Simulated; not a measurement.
# CoGe: magnetic states

The task, for CoGe: find which magnetic order is lowest.

Method: DFT PBEsol, scalar-relativistic, plane waves, PAW.

2 further runs of the same task are left out: 1 that didn't finish, 1 set aside as unsound or not needed. Runs told in other sessions of the task aren't counted.

### Step 1. The structure to begin with

The structure is trigonal, space group R-3m (No. 166). Conventional cell: a = 2.791 Å, b = 2.791 Å, c = 10.911 Å, α = 90.00°, β = 90.00°, γ = 120.00°. Around Co (site symmetry -3m) lie 6 Ge at 2.43 Å and 6 Co at 2.79 Å. Around Ge (site symmetry -3m) lie 6 Co at 2.43 Å and 6 Ge at 2.79 Å.

As a file:

```
CELL_PARAMETERS angstrom
1.44184 1.44184 3.41553
1.44184 3.41553 1.44184
3.41553 1.44184 1.44184
ATOMIC_POSITIONS crystal
Co 0.00000 0.00000 0.00000
Ge 0.50000 0.50000 0.50000
```

It is the result of an earlier relaxation at this level (volume 12.27 Å³/atom; gap on the mesh: none (metal), site moments up to 0.2 μB).

The structure is invented: a known structure type filled with these elements, not a reported compound.

### Step 2. Relaxing from the start: no spin polarisation

File input.yaml:

```yaml
crystal:
  lattice:
    - [1.4418352157, 1.4418352157, 3.4155250292]
    - [1.4418352157, 3.4155250292, 1.4418352157]
    - [3.4155250292, 1.4418352157, 1.4418352157]
  atoms:
    - { symbol: Co, position: [0.0, 0.0, 0.0] }
    - { symbol: Ge, position: [0.5, 0.5, 0.5] }
basis:
  ecutwfc: 420
kpoints:
  mp_grid: { grid: [18, 18, 18] }
hamiltonian:
  xc: pbesol
scf:
  occupations: { method: gaussian, width: 0.1 }
  lower_state_search: "off"
output:
  forces: true
  stress: true
  eigenvalues: true
relax:
  adjacent_minimum: "off"
  f_tol: 0.01
  max_steps: 60
  cell: { stress_tol: 0.05 }
```

Run with:

```sh
$ dft run input.yaml --threads 1 --pin off --max-ram 2560MiB --backend cpu --events-out ev --progress --plain --runs-dir out
```

Log:

```text
Warning: RAYON_NUM_THREADS=1 ignored (pool sized by the plan → 1); use --threads N
basis.fft_grid_basis auto: the FFT boxes are laid along the combinations [[1, 0, -1], [0, 1, -1], [0, 0, 1]] of the cell's own vectors, 2.791, 2.791 and 3.978 Å long. The dense box has 20×20×27 points. Along the cell's own vectors, as sized, it would have 27×27×27, 1.82 times as many. Of the 12 symmetry operations that the crystal satisfies within crystal.symmetry.tolerance (time reversal apart; of a slab, those that keep its plane) the dense box along the cell's own vectors carries 12, and the one as laid loses 8 of those. basis.fft_grid_basis: typed keeps the cell's own vectors: state it where this run's energies or levels are differenced outside the engine with another run's, or held beside a run that keeps those vectors.
Engine: dft, x86_64-unknown-linux-gnu
Pseudopotentials: kind: paw
Pseudopotential: Co, paw, valence charge 17, recommended cutoff 420 eV (normal), Co.paw
Pseudopotential: Ge, paw, valence charge 14, recommended cutoff 420 eV (normal), Ge.paw
Functional definition: PBEsol
  exchange = pbesol_x
  correlation = pbesol_c
Crystal: 2 atoms, lattice volume = 24.538 Å³
Basis set: ecut = 420 eV, 499 PW (Γ), FFT grids on a1−a3, a2−a3, a3, exchange–correlation on 40×40×54 points (8 copies of the dense FFT grid, shifted against one another)
Bands: 20, of which v1, the nominal top of the filled ones, is band 16 counted from 1 (15 counted from 0)
Symmetry: 12 space group operations
Space group: R-3m (ITA 166), of the structure as read, at distance tolerance 2.9e-5 Å
k-points: 580 of 5832
Non-local potential: Co, projectors of the file, l = 0: 3, l = 1: 2, l = 2: 3, l = 3: 1
Non-local potential: Ge, projectors of the file, l = 0: 2, l = 1: 2, l = 2: 3, l = 3: 1
PAW form: soft (Blöchl's): semilocal exchange-correlation on the pseudo side does not see the compensation charge
PAW frozen core: Co, regenerated for the run's functional, and the local potential with it (the file was generated under x = pbe(κ = 0.804, μ = 0.2195149727645171), c = pbe(β = 0.06672455060314922))
PAW frozen core: Ge, regenerated for the run's functional, and the local potential with it (the file was generated under x = pbe(κ = 0.804, μ = 0.2195149727645171), c = pbe(β = 0.06672455060314922))
PAW one-centre angular grid: Co, 590 points (default); XC on 64 Gauss nodes
PAW one-centre angular grid: Ge, 590 points (default); XC on 64 Gauss nodes
Initial density: superposition of atomic densities (neutral atoms: chi_scale 0, normalization atom), corrected by the library's trained network
Initial wavefunctions: pseudopotential atomic-orbital guess
Functional: x = pbesol(κ = 0.804, μ = 0.12345679012345678), c = pbesol(β = 0.046)
SCF iter   1: F=—  HF=-9346.660426 eV  |F-HF|=—  |Δ(HF+E_count)|=         —  Δρ=2.37e-2  dr2=8.64e-2  ethr=1.77e-3  ⟨swp⟩=4.8  Hψ=45335  notcnv=0
preconditioner: auto → none  [metal: Δε(μ)=0.005 eV  Ē_g=18.313 eV  σ=0.100 eV  W_gap=0.03  n_scr=8 (ndim 8)  ℏωp=36.0 eV  f_vac=0.000  D(μ)=2.00/eV (n_scr^D=22)  sad-step TF]
SCF iter   2: F=—  HF=-9346.653107 eV  |F-HF|=—  |Δ(HF+E_count)|=   7.32e-3  Δρ=1.21e-2  dr2=2.68e-2  ethr=2.79e-4  ⟨swp⟩=1.9  Hψ=17509  notcnv=0
SCF iter   3: F=—  HF=-9346.650747 eV  |F-HF|=—  |Δ(HF+E_count)|=   2.36e-3  Δρ=1.82e-3  dr2=4.84e-4  ethr=8.66e-5  ⟨swp⟩=1.0  Hψ=11520  notcnv=0
SCF iter   4: F=—  HF=-9346.650511 eV  |F-HF|=—  |Δ(HF+E_count)|=   2.35e-4  Δρ=4.03e-4  dr2=1.98e-5  ethr=1.56e-6  ⟨swp⟩=2.0  Hψ=18183  notcnv=0
SCF iter   5: F=—  HF=-9346.650509 eV  |F-HF|=—  |Δ(HF+E_count)|=   2.03e-6  Δρ=1.26e-4  dr2=6.52e-7  ethr=6.39e-8  ⟨swp⟩=2.0  Hψ=18020  notcnv=0
SCF iter   6: F=—  HF=-9346.650510 eV  |F-HF|=—  |Δ(HF+E_count)|=   7.99e-7  Δρ=3.19e-5  dr2=1.23e-7  ethr=3.23e-10  ⟨swp⟩=6.4  Hψ=52932  notcnv=0
SCF iter   7: F=-9346.650510 eV  HF=-9346.650510 eV  |F-HF|=7.08e-10  |Δ(HF+E_count)|=   3.93e-8  Δρ=3.80e-6  dr2=1.06e-9  ethr=3.23e-10  ⟨swp⟩=4.0  Hψ=40175  notcnv=0
SCF 1 converged in 7 iterations: F = -9346.650510 eV  dr2 = 1.06e-9
relax step   1: F+E_penalty+E_count = -9346.65051009 eV  Δ(F+E_penalty+E_count) = +0.000e0 eV  max|allowed force component| = 1.346e-28 eV/Å  Δτ_max = 0.0000 Å  P = -0.130 GPa  Ω = 24.538 Å³  (7 SCF iters, dr2 threshold 1.00e-7 eV, accepted)
Crystal: 2 atoms, lattice volume = 24.548 Å³
Initial density: handed on by an earlier stage of this run
Initial wavefunctions: those handed on with the density
iter 1 solved again at ethr=9.77e-8 eV; its pass at ethr=3.10e-3 eV (dr2=3.03e-5 eV) is discarded
SCF iter   1: F=—  HF=-9346.650639 eV  |F-HF|=—  |Δ(HF+E_count)|=         —  Δρ=4.47e-4  dr2=2.75e-5  ethr=9.77e-8  ⟨swp⟩=2.0  Hψ=57449  notcnv=0
preconditioner: auto → none  [metal: Δε(μ)=0.005 eV  Ē_g=18.333 eV  σ=0.100 eV  W_gap=0.03  n_scr=8 (ndim 8)  ℏωp=35.9 eV  f_vac=0.000  D(μ)=1.90/eV (n_scr^D=22)]
SCF iter   2: F=—  HF=-9346.650638 eV  |F-HF|=—  |Δ(HF+E_count)|=   8.31e-7  Δρ=1.07e-4  dr2=2.00e-6  ethr=8.88e-8  ⟨swp⟩=1.6  Hψ=12164  notcnv=0
SCF iter   3: F=—  HF=-9346.650638 eV  |F-HF|=—  |Δ(HF+E_count)|=   3.59e-7  Δρ=4.95e-5  dr2=3.69e-7  ethr=6.44e-9  ⟨swp⟩=1.3  Hψ=12192  notcnv=0
iter 4 did not close the SCF: its close was put off for the readings that it lacked (scf_convergence_deferred on its scf_iter line)
SCF iter   4: F=-9346.650638 eV  HF=-9346.650638 eV  |F-HF|=3.56e-9  |Δ(HF+E_count)|=   4.30e-8  Δρ=5.22e-6  dr2=4.16e-9  ethr=1.19e-9  ⟨swp⟩=2.0  Hψ=14420  notcnv=0
iter 5 did not close the SCF: its close was put off for the readings that it lacked (scf_convergence_deferred on its scf_iter line)
SCF iter   5: F=-9346.650638 eV  HF=-9346.650638 eV  |F-HF|=7.46e-11  |Δ(HF+E_count)|=   2.02e-9  Δρ=1.99e-6  dr2=2.02e-10  ethr=1.34e-11  ⟨swp⟩=2.0  Hψ=20616  notcnv=0
SCF iter   6: F=-9346.650638 eV  HF=-9346.650638 eV  |F-HF|=5.82e-11  |Δ(HF+E_count)|=  1.53e-10  Δρ=7.06e-7  dr2=5.78e-11  ethr=1.00e-12  ⟨swp⟩=1.0  Hψ=31166  notcnv=0
SCF 2 converged in 6 iterations: F = -9346.650638 eV  dr2 = 5.78e-11
relax step   2: F+E_penalty+E_count = -9346.65063776 eV  Δ(F+E_penalty+E_count) = -1.277e-4 eV  max|allowed force component| = 8.625e-29 eV/Å  Δτ_max = 0.0000 Å  P = -0.118 GPa  Ω = 24.548 Å³  energy of the carried Pulay correction = -6.170e-6 eV  (6 SCF iters, dr2 threshold 2.00e-7 eV, accepted)
Crystal: 2 atoms, lattice volume = 24.534 Å³
iter 1 solved again at ethr=4.99e-8 eV; its pass at ethr=3.10e-3 eV (dr2=1.55e-5 eV) is discarded
SCF iter   1: F=—  HF=-9346.650669 eV  |F-HF|=—  |Δ(HF+E_count)|=         —  Δρ=2.63e-4  dr2=1.21e-5  ethr=4.99e-8  ⟨swp⟩=2.0  Hψ=57428  notcnv=0
preconditioner: auto → none  [metal: Δε(μ)=0.001 eV  Ē_g=18.337 eV  σ=0.100 eV  W_gap=0.01  n_scr=8 (ndim 8)  ℏωp=36.0 eV  f_vac=0.000  D(μ)=1.88/eV (n_scr^D=22)]
SCF iter   2: F=—  HF=-9346.650671 eV  |F-HF|=—  |Δ(HF+E_count)|=   1.69e-6  Δρ=8.60e-5  dr2=1.52e-6  ethr=3.90e-8  ⟨swp⟩=1.0  Hψ=11600  notcnv=0
iter 3 did not close the SCF: its close was put off for the readings that it lacked (scf_convergence_deferred on its scf_iter line)
SCF iter   3: F=-9346.650671 eV  HF=-9346.650671 eV  |F-HF|=1.35e-7  |Δ(HF+E_count)|=   1.88e-7  Δρ=3.01e-5  dr2=1.59e-7  ethr=4.92e-9  ⟨swp⟩=1.0  Hψ=11600  notcnv=0
iter 4 did not close the SCF: its close was put off for the readings that it lacked (scf_convergence_deferred on its scf_iter line)
SCF iter   4: F=-9346.650671 eV  HF=-9346.650671 eV  |F-HF|=1.85e-9  |Δ(HF+E_count)|=   1.72e-8  Δρ=3.49e-6  dr2=1.05e-9  ethr=5.13e-10  ⟨swp⟩=2.0  Hψ=14638  notcnv=0
iter 5 did not close the SCF: its close was put off for the readings that it lacked (scf_convergence_deferred on its scf_iter line)
SCF iter   5: F=-9346.650671 eV  HF=-9346.650671 eV  |F-HF|=2.00e-11  |Δ(HF+E_count)|=   1.01e-9  Δρ=1.65e-6  dr2=2.15e-10  ethr=3.40e-12  ⟨swp⟩=2.0  Hψ=18994  notcnv=0
SCF iter   6: F=-9346.650671 eV  HF=-9346.650671 eV  |F-HF|=7.28e-12  |Δ(HF+E_count)|=  9.82e-11  Δρ=2.83e-7  dr2=6.31e-12  ethr=1.00e-12  ⟨swp⟩=1.0  Hψ=25523  notcnv=0
SCF 3 converged in 6 iterations: F = -9346.650671 eV  dr2 = 6.31e-12
relax step   3: F+E_penalty+E_count = -9346.65067062 eV  Δ(F+E_penalty+E_count) = -3.285e-5 eV  max|allowed force component| = 1.977e-28 eV/Å  Δτ_max = 0.0000 Å  P = +0.038 GPa  Ω = 24.534 Å³  energy of the carried Pulay correction = +2.283e-6 eV  (6 SCF iters, dr2 threshold 2.00e-7 eV, accepted)
Initial wavefunctions: pseudopotential atomic-orbital guess (no wavefunctions were taken with the density)
iter 1 solved again at ethr=2.30e-8 eV; its pass at ethr=3.10e-3 eV (dr2=7.12e-6 eV) is discarded
SCF iter   1: F=—  HF=-9346.650670 eV  |F-HF|=—  |Δ(HF+E_count)|=         —  Δρ=8.05e-6  dr2=2.77e-9  ethr=2.30e-8  ⟨swp⟩=3.1  Hψ=80323  notcnv=0
preconditioner: auto → none  [metal: Δε(μ)=0.003 eV  Ē_g=18.338 eV  σ=0.100 eV  W_gap=0.02  n_scr=8 (ndim 8)  ℏωp=36.0 eV  f_vac=0.000  D(μ)=1.89/eV (n_scr^D=22)]
SCF iter   2: F=—  HF=-9346.650670 eV  |F-HF|=—  |Δ(HF+E_count)|=   1.93e-7  Δρ=3.41e-6  dr2=4.42e-10  ethr=8.93e-12  ⟨swp⟩=2.9  Hψ=22457  notcnv=0
SCF iter   3: F=—  HF=-9346.650670 eV  |F-HF|=—  |Δ(HF+E_count)|=  9.82e-11  Δρ=7.35e-7  dr2=4.12e-11  ethr=1.43e-12  ⟨swp⟩=2.3  Hψ=18617  notcnv=0
iter 4 did not close the SCF: its close was put off for the readings that it lacked (scf_convergence_deferred on its scf_iter line)
SCF iter   4: F=-9346.650670 eV  HF=-9346.650670 eV  |F-HF|=1.82e-12  |Δ(HF+E_count)|=  2.00e-11  Δρ=1.43e-7  dr2=1.42e-12  ethr=1.00e-12  ⟨swp⟩=1.0  Hψ=11600  notcnv=0
iter 5 did not close the SCF: its close was put off for the readings that it lacked (scf_convergence_deferred on its scf_iter line)
SCF iter   5: F=-9346.650670 eV  HF=-9346.650670 eV  |F-HF|=1.82e-12  |Δ(HF+E_count)|=  1.82e-12  Δρ=2.56e-8  dr2=4.95e-14  ethr=1.00e-12  ⟨swp⟩=1.0  Hψ=11600  notcnv=0
iter 6 did not close the SCF: its close was put off for the readings that it lacked (scf_convergence_deferred on its scf_iter line)
SCF iter   6: F=-9346.650670 eV  HF=-9346.650670 eV  |F-HF|=1.82e-12  |Δ(HF+E_count)|=    0.00e0  Δρ=5.60e-9  dr2=4.11e-15  ethr=1.00e-12  ⟨swp⟩=1.0  Hψ=11600  notcnv=0
iter 7 did not close the SCF: its close was put off for the readings that it lacked (scf_convergence_deferred on its scf_iter line)
SCF iter   7: F=-9346.650670 eV  HF=-9346.650670 eV  |F-HF|=0.00e0  |Δ(HF+E_count)|=    0.00e0  Δρ=1.45e-9  dr2=1.51e-16  ethr=1.00e-12  ⟨swp⟩=1.0  Hψ=11600  notcnv=0
SCF iter   8: F=-9346.650670 eV  HF=-9346.650670 eV  |F-HF|=0.00e0  |Δ(HF+E_count)|=    0.00e0  Δρ=4.13e-10  dr2=2.52e-17  ethr=1.00e-12  ⟨swp⟩=2.0  Hψ=29194  notcnv=0
SCF 4 converged in 8 iterations: F = -9346.650670 eV  dr2 = 2.52e-17
relax step   4: F+E_penalty+E_count = -9346.65067009 eV  Δ(F+E_penalty+E_count) = +5.325e-7 eV  max|allowed force component| = 1.683e-28 eV/Å  Δτ_max = 0.0000 Å  P = +0.038 GPa  Ω = 24.534 Å³  stress off target by 4.17e-2 GPa  SCF on the basis re-selected at this cell (its energy is not comparable with the rows above)  (8 SCF iters)
basis re-selected at this cell: Δ(F+E_penalty+E_count) = +5.325e-7 eV, ΔP = +0.000 GPa vs the last step (what re-selecting the basis moved, of the pressure what is left beyond the Pulay correction that the steps carried, after the strain that the cell walked since its last selection, with what the two solves' SCF thresholds leave and, on support functions, any second-order correction that the steps lacked; it is no measure of the basis error at this ecutwfc). This SCF's stress stands 4.17e-2 GPa from its target on what of the cell is left free (relax.cell.stress_tol is 5.00e-2 GPa) and its largest allowed force component is 1.68e-28 eV/Å (relax.f_tol is 1.00e-2 eV/Å): within both
SCF converged after 8 iterations
Free energy (F): -9346.650670 eV
Harris-Foulkes:  -9346.650670 eV  (|F-HF|=0.00e0)
Internal energy: -9346.641233 eV  (E = F + TS)
E sigma→0 (E₀):  -9346.645952 eV
Entropy (-TS):   -0.009437 eV (-4.719 meV/atom)
Fermi energy:    17.219217 eV
--- Per-component energies (eV) ---
  E_band       = -294.728750
  E_kinetic    = 570.372511
  E_local      = -4869.929001  (includes V_loc(G=0)·N_el)
  E_nonlocal   = 881.567953
  E_hartree    = 2101.018243
  E_xc         = -234.388930
  E_vxc        = -271.498177  (∫ρ·V_xc dr)
  E_paw        = -3465.641653  (= ΣΔE_a)
  E_vpaw       = -807.278887  (= ΣTr[D̂ρ^β])
  E_aug_tail   = 0.000366  (compensation charges beyond the density's cutoff)
  E_ewald      = -4330.747078
  E_core_change = 1.106355  (= ΣΔE_core)
  E_smearing   = -0.009437  (= −TS)
  E_closure    = 0.000000  (closes the sum)
  Σ components = -9346.650670   (vs F -9346.650670, Δ=0.00e0)
--- Forces (eV/Å), atoms counted from 1 ---
  atom   1  Co    -0.00000000    -0.00000000    -0.00000000
  atom   2  Ge     0.00000000     0.00000000     0.00000000
  max |Σ_I F_I| component: 1.35e-28 eV/Å
--- Stress (GPa, compression-positive) ---
        0.038114       0.001811       0.001811
        0.001811       0.038114       0.001811
        0.001811       0.001811       0.038114
  P = ⅓ Tr σ = 0.0381 GPa (0.381 kbar)
--- Band table (eV; the first three rows and the last of 580) ---
  k-point 0: bands = ["-77.1579", "-40.8000", "-40.4893", "-40.4893", "-7.5622", "-7.5622", "-7.4700", "-7.3864", "-7.3864", "3.2938", "13.8300", "14.7012", "15.8032", "15.8032", "16.2378", "16.2378", "21.2366", "26.6326", "26.6326", "32.2341"]
  k-point 1: bands = ["-77.1576", "-40.7997", "-40.4916", "-40.4899", "-7.5632", "-7.5573", "-7.4666", "-7.3890", "-7.3869", "3.3773", "13.8386", "14.6258", "15.7953", "15.8365", "16.2143", "16.3714", "21.2830", "25.9777", "26.4686", "31.1926"]
  k-point 2: bands = ["-77.1569", "-40.7989", "-40.4982", "-40.4915", "-7.5667", "-7.5433", "-7.4564", "-7.3966", "-7.3883", "3.6274", "13.8257", "14.5274", "15.7105", "15.9279", "16.1525", "16.7258", "21.4333", "24.4398", "26.0643", "30.1291"]
  k-point 579: bands = ["-77.1577", "-40.8022", "-40.4895", "-40.4895", "-7.5596", "-7.5596", "-7.4598", "-7.3798", "-7.3798", "4.7126", "9.0935", "15.1902", "15.6121", "15.6121", "16.2675", "16.2675", "27.5791", "27.5791", "29.9651", "31.0760"]
--- Relaxed structure (3 steps of the walk, 3 accepted, 1 SCFs on fresh bases) ---
  F+E_penalty+E_count = -9346.65067009 eV   max|allowed force component| = 1.683e-28 eV/Å   (the final SCF, on the basis selected at the relaxed cell)
  cell:  # Å, volume = 24.5344 Å³
    - [1.435365529176397, 1.435365529176397, 3.4115557024753715]
    - [1.435365529176397, 3.4115557024753715, 1.4353655291763967]
    - [3.4115557024753715, 1.435365529176397, 1.4353655291763967]
  atoms:
    - { symbol: Co, position: [7.963188979698153e-37, -3.406505550717348e-36, -3.5970918270867235e-36] }
    - { symbol: Ge, position: [0.4999999999999999, 0.49999999999999994, 0.49999999999999994] }
```

It took 54 s on 1 thread of Oxide Virtual Turin-like (Zen 5), shared host; peak memory 0.61 GiB.

Relaxation path:

| step | energy from step 1 (eV/cell) | largest force component (eV/Å) | pressure (GPa) | volume (Å³) |
| --- | --- | --- | --- | --- |
| 1 | 0.0000 | 0.0000 | -0.13 | 24.54 |
| 2 | -0.0001 | 0.0000 | -0.12 | 24.55 |
| 3 | -0.0002 | 0.0000 | 0.04 | 24.53 |
| 4 | -0.0002 | 0.0000 | 0.04 | 24.53 |

Step 1 is the start. Step 4 repeats the geometry before it on a plane-wave basis chosen anew for that cell, so its energy need not be comparable with the rows above.

Lengths and angles in the start's conventional setting:

|  | before | after | change |
| --- | --- | --- | --- |
| a (Å) | 2.791 | 2.795 | +0.1 % |
| b (Å) | 2.791 | 2.795 | +0.1 % |
| c (Å) | 10.911 | 10.881 | -0.3 % |
| volume (Å³/atom) | 12.27 | 12.27 | 0.0 % |
| shortest distance (Å) | 2.430 | 2.427 | -0.1 % |
| space group (0.01 Å) | R-3m | R-3m | same |

Forces and stress were held to the start's 12 operations: a distortion of lower symmetry was not tested.

Result: -4673.3230 eV/atom at zero smearing, volume 12.27 Å³/atom and no gap on the mesh.

[end of part 1 of 3]
